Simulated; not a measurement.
# 4 CH3CH2OH in a periodic box: molecular dynamics

Aim: see how the packed molecules move, order and perhaps react. The start is relaxed first. Runs: 290 steps of 0.5 fs under a Langevin thermostat at 400 K; 380 steps of 0.75 fs under a Langevin thermostat at 400 K. The molecules were packed at random to 0.789 g/cm³.

All numbers below are computed with an electronic-structure code (DFT PBE+D3(BJ), plane waves, PAW, scalar-relativistic, no spin polarisation).

### 1 The structure to begin with

The cell holds 36 atoms (C8H24O4): a = 7.294 Å, b = 7.294 Å, c = 7.294 Å, α = 90.00°, β = 90.00°, γ = 90.00°.

The coordinates stand in the first input below.

### 2 Preparing the start

input.yaml reads:

```yaml
accuracy: low
crystal:
  lattice:
    - [7.293633, 0.0, 0.0]
    - [0.0, 7.293633, 0.0]
    - [0.0, 0.0, 7.293633]
  atoms:
    - { symbol: C, position: [0.880282, 0.8166657, 0.0658273] }
    - { symbol: C, position: [0.9940599, 0.8126369, 0.2390603] }
    - { symbol: O, position: [0.9708202, 0.635643, 0.3190819] }
    - { symbol: H, position: [1.0435259, 0.6318171, 0.4305925] }
    - { symbol: H, position: [1.1389525, 0.8384916, 0.2066003] }
    - { symbol: H, position: [0.9485752, 0.9208865, 0.3335546] }
    - { symbol: H, position: [0.892352, 0.9496156, -0.0023589] }
    - { symbol: H, position: [0.9264393, 0.7098112, -0.0282875] }
    - { symbol: H, position: [0.7362877, 0.7921084, 0.0985162] }
    - { symbol: C, position: [0.3667529, 0.2764293, 0.8112626] }
    - { symbol: C, position: [0.3950905, 0.1021399, 0.9198511] }
    - { symbol: O, position: [0.4071736, 0.1530846, 1.1083425] }
    - { symbol: H, position: [0.4254075, 0.0418191, 1.1792149] }
    - { symbol: H, position: [0.280123, 0.007421, 0.896899] }
    - { symbol: H, position: [0.5209849, 0.032705, 0.874625] }
    - { symbol: H, position: [0.3563542, 0.2464298, 0.6647613] }
    - { symbol: H, position: [0.2410589, 0.3445573, 0.8555972] }
    - { symbol: H, position: [0.4816351, 0.3698114, 0.8333497] }
    - { symbol: C, position: [0.4018784, 0.5365539, 0.4941213] }
    - { symbol: C, position: [0.4234475, 0.699432, 0.367722] }
    - { symbol: O, position: [0.2990906, 0.8371826, 0.4296133] }
    - { symbol: H, position: [0.3120293, 0.9424677, 0.3490962] }
    - { symbol: H, position: [0.5655468, 0.7495331, 0.371417] }
    - { symbol: H, position: [0.3930312, 0.6592749, 0.2256718] }
    - { symbol: H, position: [0.4941399, 0.4255541, 0.453654] }
    - { symbol: H, position: [0.4332682, 0.5764604, 0.6349336] }
    - { symbol: H, position: [0.2609572, 0.4863092, 0.4893612] }
    - { symbol: C, position: [0.9822361, 0.4634274, 0.6937141] }
    - { symbol: C, position: [0.8981678, 0.3619878, 0.8537572] }
    - { symbol: O, position: [0.997954, 0.4140951, 1.0137508] }
    - { symbol: H, position: [0.9448146, 0.3494946, 1.1173769] }
    - { symbol: H, position: [0.7523859, 0.3978348, 0.8671219] }
    - { symbol: H, position: [0.9065581, 0.2132198, 0.8310925] }
    - { symbol: H, position: [0.9113499, 0.4291228, 0.5661638] }
    - { symbol: H, position: [0.9727185, 0.611143, 0.7159734] }
    - { symbol: H, position: [1.1267079, 0.4267471, 0.6799867] }
basis:
  ecutwfc: 420.0
kpoints:
  mp_grid: { grid: [1, 1, 1] }
hamiltonian:
  xc: pbe
  dispersion: d3bj
scf:
  occupations: { method: fermi_dirac, width: 0.02 }
  lower_state_search: "off"
relax:
  f_tol: 0.3
  max_steps: 15
  adjacent_minimum: "off"
```

Run with:

```sh
> dft run input.yaml --threads 1 --pin off --max-ram 3072MiB --backend cpu --events-out ev --progress --plain --runs-dir out
```

Standard output, cut to the lines that bear on the results:

```text
Warning: RAYON_NUM_THREADS=1 ignored (pool sized by the plan → 1); use --threads N
[...]
Pseudopotentials: kind: paw
Pseudopotential: C, paw, valence charge 4, recommended cutoff 420 eV (normal), C.paw
Pseudopotential: O, paw, valence charge 6, recommended cutoff 420 eV (normal), O.paw
Pseudopotential: H, paw, valence charge 1, recommended cutoff 420 eV (normal), H.paw
Functional definition: PBE
[...]
Crystal: 36 atoms, lattice volume = 388.000 Å³
Basis set: ecut = 420 eV, 7521 PW (Γ), exchange–correlation on 100×100×100 points (8 copies of the dense FFT grid, shifted against one another)
Bands: 76, of which v1, the nominal top of the filled ones, is band 40 counted from 1 (39 counted from 0)
Symmetry: 1 space group operations
Space group: P1 (ITA 1), of the structure as read, at distance tolerance 7.3e-5 Å
k-points: 1
[...]
SCF iter   1: F=—  HF=-4661.267697 eV  |F-HF|=—  |Δ(HF+E_count)|=         —  Δρ=4.34e-3  dr2=1.18e-1  ethr=1.77e-3  ⟨swp⟩=6.0  Hψ=360  notcnv=0  defer=7
[...]
relax step   1: F+E_penalty+E_count = -4661.24824933 eV  Δ(F+E_penalty+E_count) = +0.000e0 eV  max|allowed force component| = 7.542e-1 eV/Å  Δτ_max = 0.0000 Å  (6 SCF iters, dr2 threshold 1.00e-4 eV, accepted)
[...]
relax step   6: F+E_penalty+E_count = -4662.53517039 eV  Δ(F+E_penalty+E_count) = -9.323e-2 eV  max|allowed force component| = 3.855e-1 eV/Å  Δτ_max = 0.2000 Å  (8 SCF iters, accepted)
[...]
relax step   7: F+E_penalty+E_count = -4662.61428269 eV  Δ(F+E_penalty+E_count) = -7.911e-2 eV  max|allowed force component| = 5.533e-1 eV/Å  Δτ_max = 0.1909 Å  (8 SCF iters, accepted)
```

### 3 More of the same log: start relaxed

The log, continued:

```text
preconditioner: auto → Resta (q_TF=auto, 2.097 Å⁻¹)  ε∞=2.1  [insulator: Δε(μ)=4.890 eV  Ē_g=15.954 eV  σ=0.020 eV  W_gap=1.00  n_scr=56 (ndim 8)  ℏωp=16.9 eV  f_vac=0.303  D(μ)=0.00/eV (n_scr^D=0)  ε∞_Penn≈2.1]
relax step   8: F+E_penalty+E_count = -4662.68663504 eV  Δ(F+E_penalty+E_count) = -7.235e-2 eV  max|allowed force component| = 4.562e-1 eV/Å  Δτ_max = 0.1951 Å  (6 SCF iters, dr2 threshold 1.00e-4 eV, accepted)
preconditioner: auto → Resta (q_TF=auto, 2.097 Å⁻¹)  ε∞=2.1  [insulator: Δε(μ)=4.908 eV  Ē_g=15.958 eV  σ=0.020 eV  W_gap=1.00  n_scr=56 (ndim 8)  ℏωp=16.9 eV  f_vac=0.305  D(μ)=0.00/eV (n_scr^D=0)  ε∞_Penn≈2.1]
relax step   9: F+E_penalty+E_count = -4662.76116914 eV  Δ(F+E_penalty+E_count) = -7.453e-2 eV  max|allowed force component| = 3.782e-1 eV/Å  Δτ_max = 0.1966 Å  (6 SCF iters, dr2 threshold 1.00e-4 eV, accepted)
preconditioner: auto → Resta (q_TF=auto, 2.097 Å⁻¹)  ε∞=2.1  [insulator: Δε(μ)=4.913 eV  Ē_g=15.963 eV  σ=0.020 eV  W_gap=1.00  n_scr=56 (ndim 8)  ℏωp=16.9 eV  f_vac=0.307  D(μ)=0.00/eV (n_scr^D=0)  ε∞_Penn≈2.1]
relax step  10: F+E_penalty+E_count = -4662.84736768 eV  Δ(F+E_penalty+E_count) = -8.620e-2 eV  max|allowed force component| = 3.235e-1 eV/Å  Δτ_max = 0.1907 Å  (6 SCF iters, dr2 threshold 9.73e-5 eV, accepted)
preconditioner: auto → Resta (q_TF=auto, 2.097 Å⁻¹)  ε∞=2.1  [insulator: Δε(μ)=4.858 eV  Ē_g=15.976 eV  σ=0.020 eV  W_gap=1.00  n_scr=56 (ndim 8)  ℏωp=16.9 eV  f_vac=0.308  D(μ)=0.00/eV (n_scr^D=0)  ε∞_Penn≈2.1]
relax step  11: F+E_penalty+E_count = -4662.93371477 eV  Δ(F+E_penalty+E_count) = -8.635e-2 eV  max|allowed force component| = 2.449e-1 eV/Å  Δτ_max = 0.1944 Å  (9 SCF iters, accepted)
preconditioner: auto → Resta (q_TF=auto, 2.097 Å⁻¹)  ε∞=2.1  [insulator: Δε(μ)=4.814 eV  Ē_g=15.960 eV  σ=0.020 eV  W_gap=1.00  n_scr=56 (ndim 8)  ℏωp=16.9 eV  f_vac=0.306  D(μ)=0.00/eV (n_scr^D=0)  ε∞_Penn≈2.1]
relax step  12: F+E_penalty+E_count = -4663.00890553 eV  Δ(F+E_penalty+E_count) = -7.519e-2 eV  max|allowed force component| = 4.762e-1 eV/Å  Δτ_max = 0.1972 Å  (9 SCF iters, accepted)
preconditioner: auto → Resta (q_TF=auto, 2.097 Å⁻¹)  ε∞=2.1  [insulator: Δε(μ)=4.720 eV  Ē_g=15.990 eV  σ=0.020 eV  W_gap=1.00  n_scr=56 (ndim 8)  ℏωp=16.9 eV  f_vac=0.304  D(μ)=0.00/eV (n_scr^D=0)  ε∞_Penn≈2.1]
relax step  13: F+E_penalty+E_count = -4663.07632095 eV  Δ(F+E_penalty+E_count) = -6.742e-2 eV  max|allowed force component| = 4.892e-1 eV/Å  Δτ_max = 0.1950 Å  (6 SCF iters, dr2 threshold 1.00e-4 eV, accepted)
preconditioner: auto → Resta (q_TF=auto, 2.097 Å⁻¹)  ε∞=2.1  [insulator: Δε(μ)=4.749 eV  Ē_g=15.941 eV  σ=0.020 eV  W_gap=1.00  n_scr=56 (ndim 8)  ℏωp=16.9 eV  f_vac=0.298  D(μ)=0.00/eV (n_scr^D=0)  ε∞_Penn≈2.1]
relax step  14: F+E_penalty+E_count = -4663.12265017 eV  Δ(F+E_penalty+E_count) = -4.633e-2 eV  max|allowed force component| = 8.165e-1 eV/Å  Δτ_max = 0.1903 Å  (6 SCF iters, dr2 threshold 1.00e-4 eV, accepted)
preconditioner: auto → Resta (q_TF=auto, 2.097 Å⁻¹)  ε∞=2.1  [insulator: Δε(μ)=4.682 eV  Ē_g=15.635 eV  σ=0.020 eV  W_gap=1.00  n_scr=56 (ndim 8)  ℏωp=16.6 eV  f_vac=0.297  D(μ)=0.00/eV (n_scr^D=0)  ε∞_Penn≈2.1]
relax step  15: F+E_penalty+E_count = -4663.16667509 eV  Δ(F+E_penalty+E_count) = -4.402e-2 eV  max|allowed force component| = 2.875e-1 eV/Å  Δτ_max = 0.1594 Å  (9 SCF iters, accepted)
Free energy (F): -4663.166675 eV
Harris-Foulkes:  -4663.166675 eV  (|F-HF|=5.64e-10)
Internal energy: -4663.166675 eV  (E = F + TS)
E sigma→0 (E₀):  -4663.166675 eV
Fermi energy:    0.457597 eV
--- Per-component energies (eV) ---
  E_band       = -690.790123
  E_kinetic    = 1761.233776
  E_local      = -5991.863119  (includes V_loc(G=0)·N_el)
  E_nonlocal   = 448.178127
  E_hartree    = 2217.715719
  E_xc         = -893.847555
  E_vxc        = -1128.411974  (∫ρ·V_xc dr)
  E_paw        = -1441.654312  (= ΣΔE_a)
  E_vpaw       = -215.337492  (= ΣTr[D̂ρ^β])
  E_aug_tail   = -0.021816  (compensation charges beyond the density's cutoff)
  E_ewald      = -761.567056
  E_disp       = -1.340438  (pairwise vdW)
  E_smearing   = -0.000000  (= −TS)
  E_closure    = -0.000000  (closes the sum)
  Σ components = -4663.166675   (vs F -4663.166675, Δ=0.00e0)
--- Forces (eV/Å), atoms counted from 1 ---
  atom   1  C     -0.04251892    -0.12861456     0.00237896
  atom   2  C      0.04866978     0.10237588     0.19068634
  atom   3  O      0.02867469     0.28754783     0.00410646
  atom   4  H     -0.05550370    -0.02660474    -0.05112104
  atom   5  H     -0.24235574    -0.25194447     0.02765055
  atom   6  H      0.22532070    -0.15819266    -0.26391632
  atom   7  H      0.02312718    -0.05474875     0.02966401
  atom   8  H     -0.13581127     0.06378503     0.13900197
  atom   9  H      0.15107473     0.14130010    -0.00723304
  atom  10  C      0.03402895    -0.00239331     0.09723111
  atom  11  C     -0.09444754    -0.06508868    -0.04934352
  atom  12  O      0.10312285    -0.05029410    -0.08795308
  atom  13  H     -0.13226784     0.04241362     0.01016005
  atom  14  H      0.21681857     0.09739352    -0.01971812
  atom  15  H     -0.11267702     0.15606392     0.09746129
  atom  16  H      0.00785706     0.00601197     0.02311280
  atom  17  H      0.08390928    -0.13211494    -0.07892581
[...]
  atom  18  H     -0.13473305    -0.05012516     0.00978407
  atom  19  C      0.04584602     0.00221891    -0.01041790
  atom  20  C     -0.06097979     0.01499941     0.01963915
  atom  21  O      0.09848679    -0.03570970    -0.05526277
  atom  22  H     -0.03979609    -0.04196686     0.02227607
  atom  23  H     -0.03303628    -0.02026096    -0.00697471
  atom  24  H     -0.00584680     0.01257373     0.03677776
  atom  25  H     -0.04387831     0.03581462     0.00889064
  atom  26  H      0.00207256    -0.00998339    -0.04324450
  atom  27  H      0.01689453    -0.00001605    -0.00122575
  atom  28  C     -0.10363452     0.00617754     0.08418951
  atom  29  C      0.20602215    -0.01280203    -0.03470884
  atom  30  O     -0.23688910    -0.08645004    -0.08807888
  atom  31  H      0.01456990    -0.01230738    -0.05986420
  atom  32  H      0.05942637     0.00602948    -0.00947578
  atom  33  H     -0.00455491     0.20320861    -0.09180781
  atom  34  H      0.16107537     0.10815938     0.06029095
  atom  35  H      0.02035946    -0.16952134     0.08690540
  atom  36  H     -0.06844723     0.02310106     0.00905055
  max |Σ_I F_I| component: 3.55e-5 eV/Å
--- Relaxed structure (15 steps of the walk, 15 accepted, 0 SCFs on fresh bases) ---
  F+E_penalty+E_count = -4663.16667509 eV   max|allowed force component| = 2.875e-1 eV/Å
  atoms:
    - { symbol: C, position: [0.8444927161121499, 0.8966640549130577, 0.036676458363030476] }
    - { symbol: C, position: [0.927310040917467, 0.9126439391871008, 0.22792663120736675] }
    - { symbol: O, position: [0.9835299013902546, 0.7349070500851141, 0.29322937925829673] }
    - { symbol: H, position: [1.1124190400267981, 0.7483367654012377, 0.34036735360342346] }
    - { symbol: H, position: [1.0459977174724748, 1.008877039909486, 0.22509083323718138] }
    - { symbol: H, position: [0.8261788518142112, 0.971861865641284, 0.3272490125245756] }
    - { symbol: H, position: [0.8000950765474939, 1.031708054744793, -0.01473428961202407] }
    - { symbol: H, position: [0.9456469552779567, 0.8424301418826504, -0.06214815639914989] }
    - { symbol: H, position: [0.7265100039413139, 0.80171677334978, 0.03781019644873426] }
    - { symbol: C, position: [0.3837362619938292, 0.19804498588116734, 0.8438299433267041] }
    - { symbol: C, position: [0.3702800014820306, 0.02187493534635496, 0.9540292737255349] }
    - { symbol: O, position: [0.44080114348596494, 0.04635138086911787, 1.1379276751714456] }
    - { symbol: H, position: [0.5742476868865942, 0.04630986721522139, 1.1292498967544888] }
    - { symbol: H, position: [0.2263952481613333, -0.021861200381630683, 0.9716938319585766] }
    - { symbol: H, position: [0.4432720957175783, -0.09246985600787615, 0.8852725662326668] }
    - { symbol: H, position: [0.3274418065843333, 0.17678304331866726, 0.7057366080422486] }
    - { symbol: H, position: [0.30769605318767995, 0.3102083857648618, 0.9109861252024694] }
    - { symbol: H, position: [0.5281750205576619, 0.240271234742488, 0.8284360917689001] }
    - { symbol: C, position: [0.4249356650969711, 0.4819885028508078, 0.45859420758412767] }
    - { symbol: C, position: [0.4672661083209508, 0.6480796730685746, 0.34194253997128476] }
    - { symbol: O, position: [0.33616317128008444, 0.7906202083054671, 0.38242690804525425] }
    - { symbol: H, position: [0.3694054979960455, 0.8944235516718034, 0.3005723758365879] }
    - { symbol: H, position: [0.6073495706826383, 0.6989308230573013, 0.37075767391078407] }
    - { symbol: H, position: [0.46026360248186676, 0.6118422419143864, 0.19484745284897034] }
    - { symbol: H, position: [0.5268724151062109, 0.3739531552225099, 0.4338127371006153] }
    - { symbol: H, position: [0.427285102982742, 0.5180149553246176, 0.6049678851933502] }
    - { symbol: H, position: [0.28895491948627966, 0.42651432300227254, 0.42514824337693513] }
    - { symbol: C, position: [0.9125347161954095, 0.4193088677677802, 0.7143377506865461] }
    - { symbol: C, position: [0.9122653000410967, 0.4167475563918602, 0.9237384827809384] }
    - { symbol: O, position: [1.0640460411433588, 0.5209050709916334, 0.9916747253531422] }
    - { symbol: H, position: [1.027808018519497, 0.582186254244827, 1.1072401806511163] }
    - { symbol: H, position: [0.7809295067724827, 0.471673543467374, 0.9759817863362069] }
    - { symbol: H, position: [0.9233304546317446, 0.2731560033158944, 0.9736861086548694] }
    - { symbol: H, position: [0.8003087970777796, 0.3332180547830585, 0.6600709754189347] }
    - { symbol: H, position: [0.8948357748854868, 0.5596457717237, 0.660553209527308] }
    - { symbol: H, position: [1.0433769157422295, 0.36604668103325605, 0.662035025908561] }
```

Wall time 43 s (1 thread of an Arm CPU, shared host); peak memory 0.4 GiB.

Relaxation path:

```tsv
step	energy from step 1 (eV/cell)	largest force component (eV/Å)
1	0.0000	0.7542
2	-0.6268	0.4253
3	-0.8800	0.5540
4	-1.0511	0.6790
5	-1.1937	0.4191
6	-1.2869	0.3855
7	-1.3660	0.5533
8	-1.4384	0.4562
9	-1.5129	0.3782
10	-1.5991	0.3235
11	-1.6855	0.2449
12	-1.7607	0.4762
13	-1.8281	0.4892
14	-1.8744	0.8165
15	-1.9184	0.2875
```

Step 1 is the start.

The atom that moved most is H31, by 1.80 Å.

### 4 Run 1

290 steps of 0.5 fs under a Langevin thermostat at 400 K, from the relaxed start.

input.yaml reads:

```yaml
accuracy: low
crystal:
  lattice:
    - [7.293633, 0.0, 0.0]
    - [0.0, 7.293633, 0.0]
    - [0.0, 0.0, 7.293633]
  atoms:
    - { symbol: C, position: [0.84449272, 0.89666405, 0.03667646] }
    - { symbol: C, position: [0.92731004, 0.91264394, 0.22792663] }
    - { symbol: O, position: [0.9835299, 0.73490705, 0.29322938] }
    - { symbol: H, position: [1.11241904, 0.74833677, 0.34036735] }
    - { symbol: H, position: [1.04599772, 1.00887704, 0.22509083] }
    - { symbol: H, position: [0.82617885, 0.97186187, 0.32724901] }
    - { symbol: H, position: [0.80009508, 1.03170805, -0.01473429] }
    - { symbol: H, position: [0.94564696, 0.84243014, -0.06214816] }
    - { symbol: H, position: [0.72651, 0.80171677, 0.0378102] }
    - { symbol: C, position: [0.38373626, 0.19804499, 0.84382994] }
    - { symbol: C, position: [0.37028, 0.02187494, 0.95402927] }
    - { symbol: O, position: [0.44080114, 0.04635138, 1.13792768] }
    - { symbol: H, position: [0.57424769, 0.04630987, 1.1292499] }
    - { symbol: H, position: [0.22639525, -0.0218612, 0.97169383] }
    - { symbol: H, position: [0.4432721, -0.09246986, 0.88527257] }
    - { symbol: H, position: [0.32744181, 0.17678304, 0.70573661] }
    - { symbol: H, position: [0.30769605, 0.31020839, 0.91098613] }
    - { symbol: H, position: [0.52817502, 0.24027123, 0.82843609] }
    - { symbol: C, position: [0.42493567, 0.4819885, 0.45859421] }
    - { symbol: C, position: [0.46726611, 0.64807967, 0.34194254] }
    - { symbol: O, position: [0.33616317, 0.79062021, 0.38242691] }
    - { symbol: H, position: [0.3694055, 0.89442355, 0.30057238] }
    - { symbol: H, position: [0.60734957, 0.69893082, 0.37075767] }
    - { symbol: H, position: [0.4602636, 0.61184224, 0.19484745] }
    - { symbol: H, position: [0.52687242, 0.37395316, 0.43381274] }
    - { symbol: H, position: [0.4272851, 0.51801496, 0.60496789] }
    - { symbol: H, position: [0.28895492, 0.42651432, 0.42514824] }
    - { symbol: C, position: [0.91253472, 0.41930887, 0.71433775] }
    - { symbol: C, position: [0.9122653, 0.41674756, 0.92373848] }
    - { symbol: O, position: [1.06404604, 0.52090507, 0.99167473] }
    - { symbol: H, position: [1.02780802, 0.58218625, 1.10724018] }
    - { symbol: H, position: [0.78092951, 0.47167354, 0.97598179] }
    - { symbol: H, position: [0.92333045, 0.273156, 0.97368611] }
    - { symbol: H, position: [0.8003088, 0.33321805, 0.66007098] }
    - { symbol: H, position: [0.89483577, 0.55964577, 0.66055321] }
    - { symbol: H, position: [1.04337692, 0.36604668, 0.66203503] }
basis:
  ecutwfc: 420.0
kpoints:
  mp_grid: { grid: [1, 1, 1] }
hamiltonian:
  xc: pbe
  dispersion: d3bj
scf:
  occupations: { method: fermi_dirac, width: 0.02 }
  lower_state_search: "off"
md:
  timestep: 0.5
  n_steps: 290
  ensemble: nvt_langevin
  temperature: 400.0
  initial_velocities: maxwell_boltzmann
  seed: 725520
  friction: 0.02
```

Run with:

```sh
> dft run input.yaml --threads 1 --pin off --max-ram 3072MiB --backend cpu --events-out ev --progress --plain --runs-dir out
```

Standard output, cut to the lines that bear on the results:

```text
Warning: md: disabling space-group detection — thermal motion breaks the input geometry's symmetry, so no spatial operation reduces the k-mesh or symmetrises the density; time reversal is kept, so that k and −k are solved as one point where they differ and the mesh holds both, and exact [...]
Warning: RAYON_NUM_THREADS=1 ignored (pool sized by the plan → 1); use --threads N
[...]
[... 3 set-up lines as earlier in the session ...]
[...]
Bands: 76, of which v1, the nominal top of the filled ones, is band 40 counted from 1 (39 counted from 0)
[... 1 set-up line as earlier in the session ...]
k-points: 1
[...]
SCF iter   1: F=—  HF=-4663.184941 eV  |F-HF|=—  |Δ(HF+E_count)|=         —  Δρ=3.89e-3  dr2=9.21e-2  ethr=1.77e-3  ⟨swp⟩=6.0  Hψ=356  notcnv=0  defer=5
[...]
md step     0: t =     0.00 fs  T =   388.9 K  F+E_penalty+E_count = -4663.16667504 eV  E_kin = 1.809640 eV  (9 SCF iters)
[...]
md step     6: t =     3.00 fs  T =   250.7 K  F+E_penalty+E_count = -4662.45706468 eV  E_kin = 1.166451 eV  (6 SCF iters)
md step     7: t =     3.50 fs  T =   252.3 K  F+E_penalty+E_count = -4662.45196674 eV  E_kin = 1.173862 eV  (5 SCF iters)
```

### 5 The log goes on: dynamics from the start

The log, continued, cut to the lines that bear on the results:

```text
md step     8: t =     4.00 fs  T =   255.7 K  F+E_penalty+E_count = -4662.45786209 eV  E_kin = 1.189919 eV  (6 SCF iters)
[...]
md step    24: t =    12.00 fs  T =   263.0 K  F+E_penalty+E_count = -4662.34663922 eV  E_kin = 1.223764 eV  (6 SCF iters)
[...]
md step    40: t =    20.00 fs  T =   189.9 K  F+E_penalty+E_count = -4661.88343678 eV  E_kin = 0.883639 eV  (7 SCF iters)
[...]
  atom   3  O      0.18388194    -0.23760316     0.23225788
  atom   4  H     -0.87099500     0.54240872    -0.49193150
  atom   5  H     -0.33437354    -0.05142533     0.15859120
  atom   6  H     -0.31786726    -0.25062792     0.45236324
  atom   7  H      0.45315808    -1.11035791     0.50150640
  atom   8  H     -0.16151001     0.67262613     0.45756888
[...]
--- MD trajectory: 290 steps, t = 0.0 → 145.0 fs ---
  final state: T = 405.5 K   F+E_penalty+E_count = -4661.14313758 eV   E_kin = 1.886795 eV
```

Wall time 9.9 min (1 thread of an Arm CPU, shared host); peak memory 0.4 GiB.

(Part 1 of 3 ends here.)
